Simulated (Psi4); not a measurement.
# SeO (Selenium monoxide) at 4 levels

We compute a comparison of 4 runs (UHF/def2-SVP, URPBE/6-311G*, UXLYP/may-cc-pVTZ) of SeO (Selenium monoxide). 

The calculation is run with Psi4 1.11.

### Step 1. The system as given

SeO: 2 atoms, total charge 0, spin state triplet. As SMILES, `O=[Se]`. Geometry: a GFN2-xTB relaxation, a rough one for these elements and not checked as a minimum.

Bond lengths: O1–Se2 1.604 Å.

### Step 2. The energy at UHF/def2-SVP (run 1)

The input, ose.in:

```
memory 1.6 GB

molecule {
  0 3
  O
  Se 1 R2

  R2 = 1.60421
  units angstrom
  symmetry c1
  no_reorient
  no_com
}

set basis def2-SVP
set reference uhf
set puream true
set e_convergence 1e-09
set d_convergence 1e-08
set scf_type pk
set maxiter 200

result, w = energy("hf", return_wfn=True)
oeprop(w, "MULLIKEN_CHARGES", "DIPOLE", "LOWDIN_CHARGES")
print_variables()
```

Launch:

```bash
$ psi4 ose.in ose.out -n 1
```

ose.out:

```text
[...]
  Running in c1 symmetry.
[...]
  Nuclear repulsion =   89.724039435136319
[...]
  Multiplicity = 3
[...]
  Nalpha       = 22
  Nbeta        = 20
[...]
    Number of basis functions: 46
[...]
   @UHF iter   1: -2473.93874441762318   -3.05526e+00   3.15571e-02 ADIIS/DIIS
[...]
   @UHF iter  15: -2474.28660824854023   -1.81899e-12   5.02746e-09 DIIS
[...]
   @S^2 Observed:                2.039950779E+00
[...]
    Orbital Energies [Eh]
    ---------------------
    Alpha Occupied:
       1A   -460.864722     2A    -60.690601     3A    -54.308557
       4A    -54.308557     5A    -54.305357     6A    -20.631344
       7A     -8.977965     8A     -6.714219     9A     -6.714219
      10A     -6.709629    11A     -2.702372    12A     -2.698175
      13A     -2.698175    14A     -2.695978    15A     -2.695978
      16A     -1.395916    17A     -0.906507    18A     -0.648283
      19A     -0.648283    20A     -0.598120    21A     -0.401346
      22A     -0.401346
    Alpha Virtual:
      23A      0.146669    24A      0.362741    25A      0.587951
[...]
  @UHF Final Energy: -2474.28660824854023
   => Energetics <=
    Nuclear Repulsion Energy =             89.7240394351363193
    One-Electron Energy =               -3624.2324942017121430
    Two-Electron Energy =                1060.2218465180355906
    Total Energy =                      -2474.2866082485397783
  UHF NO Occupations:
  HONO-2 :   20  A 1.9928883
  HONO-1 :   21  A 1.0000000
[...]
 Multipole Moments:
 ------------------------------------------------------------------------------------
     Multipole            Electronic (a.u.)      Nuclear  (a.u.)        Total (a.u.)
 ------------------------------------------------------------------------------------
 L = 1.  Multiply by 2.5417464519 to convert [e a0] to [Debye]
 Dipole X            :          0.0000000            0.0000000            0.0000000
 Dipole Y            :         -0.0000000            0.0000000           -0.0000000
 Dipole Z            :          4.0182103           -3.0186736            0.9995368
 Magnitude           :                                                    0.9995368
[...]
  Mulliken Charges: (a.u.)
   Center  Symbol    Alpha    Beta     Spin     Total
       1     O     4.63603  3.84039  0.79564 -0.47643
       2    SE    17.36397 16.15961  1.20436  0.47643
   Total alpha = 22.00000, Total beta = 20.00000, Total charge =  0.00000
  Lowdin Charges: (a.u.)
   Center  Symbol    Alpha    Beta     Spin     Total
       1     O     4.57588  3.79167  0.78421 -0.36756
       2    SE    17.42412 16.20833  1.21579  0.36756
  Total alpha = 22.00000, Total beta = 20.00000, Total charge =  0.00000
[...]
```

Run time: 3.6 s. Hardware: 1 thread of AMD EPYC 7R43 (Zen 3), shared host; peak memory 0.21 GiB.

### Step 3. The energy at URPBE/6-311G(d) (run 2)

The input, ose.xyz:

```xyz
2
OSe
O      0.000000     0.000000     0.000000
Se     0.000000     0.000000     1.604210
```

The input, job.py:

```python
import psi4

psi4.set_memory(1600000000)
psi4.set_num_threads(1)
psi4.core.set_output_file('psi4.out', False)

with open('ose.xyz') as f:
    atoms = ''.join(f.readlines()[2:])
mol = psi4.geometry('0 3\n' + atoms + 'no_reorient\nno_com')

options = {'basis': '6-311G*', 'reference': 'uks', 'scf_type': 'direct'}
psi4.set_options(options)

E = psi4.energy('rpbe', molecule=mol)
print(f'rpbe energy: {E:.10f} Eh')
for k, v in sorted(psi4.core.scalar_variables().items()):
    print(f'{k:45s} {v:18.10f}')
```

Launch:

```bash
$ python job.py
```

psi4.out:

```text
[...]
  Running in c2v symmetry.
[...]
  Nuclear repulsion =   89.724039435136305
[...]
  Multiplicity = 3
[...]
  Nalpha       = 22
  Nbeta        = 20
[...]
    Number of basis functions: 62
[...]
   @DF-UKS iter   1: -2475.68291952127174   -1.65270e+00   7.97126e-02 ADIIS/DIIS
[...]
   @UKS iter  12: -2476.56486128889901   -3.33557e-09   7.77101e-07 DIIS
[...]
   @S^2 Observed:                2.003540610E+00
[...]
    Orbital Energies [Eh]
    ---------------------
    Alpha Occupied:
       1A1  -452.177748     2A1   -57.465054     3A1   -51.602413
       1B2   -51.602167     1B1   -51.602167     4A1   -18.808621
       5A1    -7.605433     6A1    -5.592905     2B2    -5.587827
       2B1    -5.587827     7A1    -2.027562     3B1    -2.023700
       3B2    -2.023700     1A2    -2.020020     8A1    -2.020019
       9A1    -0.960952    10A1    -0.605012    11A1    -0.377260
       4B2    -0.368987     4B1    -0.368987     5B1    -0.209740
       5B2    -0.209740
    Alpha Virtual:
      12A1    -0.036638    13A1     0.193941     6B1     0.210909
[...]
  @UKS Final Energy: -2476.56486128889901
   => Energetics <=
    Nuclear Repulsion Energy =             89.7240394351363051
    One-Electron Energy =               -3624.3411935713556886
    Two-Electron Energy =                1153.6454778339461882
    DFT Exchange-Correlation Energy =     -95.5931849866255163
    Empirical Dispersion Energy =           0.0000000000000000
    VV10 Nonlocal Energy =                  0.0000000000000000
    Total Energy =                      -2476.5648612888990101
[...]
 Multipole Moments:
 ------------------------------------------------------------------------------------
     Multipole            Electronic (a.u.)      Nuclear  (a.u.)        Total (a.u.)
 ------------------------------------------------------------------------------------
 L = 1.  Multiply by 2.5417464519 to convert [e a0] to [Debye]
 Dipole X            :          0.0000000            0.0000000            0.0000000
 Dipole Y            :          0.0000000            0.0000000            0.0000000
 Dipole Z            :       -102.3311629          103.0715966            0.7404338
 Magnitude           :                                                    0.7404338
[...]
```

On the terminal:

```text
rpbe energy: -2476.5648612889 Eh
CURRENT ENERGY                                  -2476.5648612889
CURRENT REFERENCE ENERGY                        -2476.5648612889
DD SOLVATION ENERGY                                 0.0000000000
DFT FUNCTIONAL TOTAL ENERGY                     -2476.5648612889
DFT TOTAL ENERGY                                -2476.5648612889
DFT VV10 ENERGY                                     0.0000000000
DFT XC ENERGY                                     -95.5931849866
GRID ELECTRONS ALPHA                               22.0000010457
GRID ELECTRONS BETA                                20.0000004701
GRID ELECTRONS TOTAL                               42.0000015158
NUCLEAR REPULSION ENERGY                           89.7240394351
ONE-ELECTRON ENERGY                             -3624.3411935714
PCM POLARIZATION ENERGY                             0.0000000000
PE ENERGY                                           0.0000000000
SCF ITERATION ENERGY                            -2476.5648612889
SCF ITERATIONS                                     12.0000000000
SCF TOTAL ENERGY                                -2476.5648612889
TWO-ELECTRON ENERGY                              1153.6454778339
XC GRID RADIAL POINTS                              75.0000000000
XC GRID SPHERICAL POINTS                          302.0000000000
XC GRID TOTAL POINTS                            42483.0000000000
```

Wall time 5.7 s (1 thread of AMD EPYC 7R43 (Zen 3), shared host); peak memory 0.26 GiB.

Run 3 isn't shown in full; the table further down has it.

### Step 4. A single-point energy at UXLYP/may-cc-pVTZ (run 4)

The input, input.in:

```
memory 1600 mb

molecule geom {
  0 3
  O      0.000000     0.000000     0.000000
  Se     0.000000     0.000000     1.604210
  symmetry c1
  no_reorient
  no_com
}

set {
  reference uks
  scf_type  direct
}

e, wfn = energy("xlyp/may-cc-pVTZ", return_wfn=True)
```

Launch:

```bash
$ psi4 -i input.in -o input.out -n 1
```

input.out:

```text
[...]
  Running in c1 symmetry.
[...]
  Nuclear repulsion =   89.724039435136305
[...]
  Multiplicity = 3
[...]
  Nalpha       = 22
  Nbeta        = 20
[...]
    Number of basis functions: 81
[...]
   @DF-UKS iter   1: -2476.62745527482093   -1.87981e+00   2.05258e-02 DIIS/ADIIS
[...]
   @UKS iter  12: -2477.21355219352336   -1.50067e-11   5.74576e-07 DIIS
[...]
   @S^2 Observed:                2.004337152E+00
[...]
    Orbital Energies [Eh]
    ---------------------
    Alpha Occupied:
       1A   -452.368966     2A    -57.514198     3A    -51.670986
       4A    -51.670986     5A    -51.670944     6A    -18.848077
       7A     -7.607391     8A     -5.598843     9A     -5.595795
      10A     -5.595795    11A     -2.043883    12A     -2.040783
      13A     -2.040783    14A     -2.038784    15A     -2.038783
      16A     -0.954448    17A     -0.608001    18A     -0.379369
      19A     -0.370749    20A     -0.370749    21A     -0.214144
      22A     -0.214144
    Alpha Virtual:
      23A     -0.052572    24A     -0.011111    25A      0.023781
[...]
  @UKS Final Energy: -2477.21355219352336
   => Energetics <=
    Nuclear Repulsion Energy =             89.7240394351363051
    One-Electron Energy =               -3623.7996543894696515
    Two-Electron Energy =                1152.9556632881035512
    DFT Exchange-Correlation Energy =     -96.0936005272932761
    Empirical Dispersion Energy =           0.0000000000000000
    VV10 Nonlocal Energy =                  0.0000000000000000
    Total Energy =                      -2477.2135521935233555
[...]
 Multipole Moments:
 ------------------------------------------------------------------------------------
     Multipole            Electronic (a.u.)      Nuclear  (a.u.)        Total (a.u.)
 ------------------------------------------------------------------------------------
 L = 1.  Multiply by 2.5417464519 to convert [e a0] to [Debye]
 Dipole X            :          0.0000000            0.0000000            0.0000000
 Dipole Y            :         -0.0000000            0.0000000           -0.0000000
 Dipole Z            :       -102.3036627          103.0715966            0.7679339
 Magnitude           :                                                    0.7679339
[...]
```

Wall time 44 s (1 thread of AMD EPYC 7R43 (Zen 3), shared host); peak memory 0.72 GiB.

### Step 5. All runs side by side

| run | level | integrals | symmetry | SCF convergence threshold | energy (Eh) | dipole moment (D) | HOMO energy (eV) | LUMO energy (eV) | wall time |
| --- | --- | --- | --- | --- | --- | --- | --- | --- | --- |
| 1 | UHF/def2-SVP | pk | c1 | 1e-09 | -2474.286608 | 2.54 | -10.92 | 0.99 | 3.6 s |
| 2 | URPBE/6-311G* | direct | auto | – | -2476.564861 | 1.88 | -5.71 | -4.14 | 5.7 s |
| 3 | URPBE/6-311G* (density fitting) | disk_df | auto | – | -2476.564927 | 1.88 | -5.71 | -4.14 | 4.8 s |
| 4 | UXLYP/may-cc-pVTZ | direct | c1 | – | -2477.213552 | 1.95 | -5.83 | -4.45 | 44 s |

### Step 6. Summary of results

```
                                 quantity           value
                      run 4: total energy  -2477.21355 Eh
                     run 4: dipole moment          1.95 D
run 4: HOMO energy (highest over α and β)        -5.83 eV
 run 4: LUMO energy (lowest over α and β)        -4.45 eV
                              run 4: ⟨S²⟩           2.004
```

In words: The dipole moment runs from 1.88 D (URPBE/6-311G*) to 2.54 D (UHF/def2-SVP). The two ends differ in method and basis. Totals of different functionals can't be ranked against each other. All runs together took 59 s, the longest 44 s.
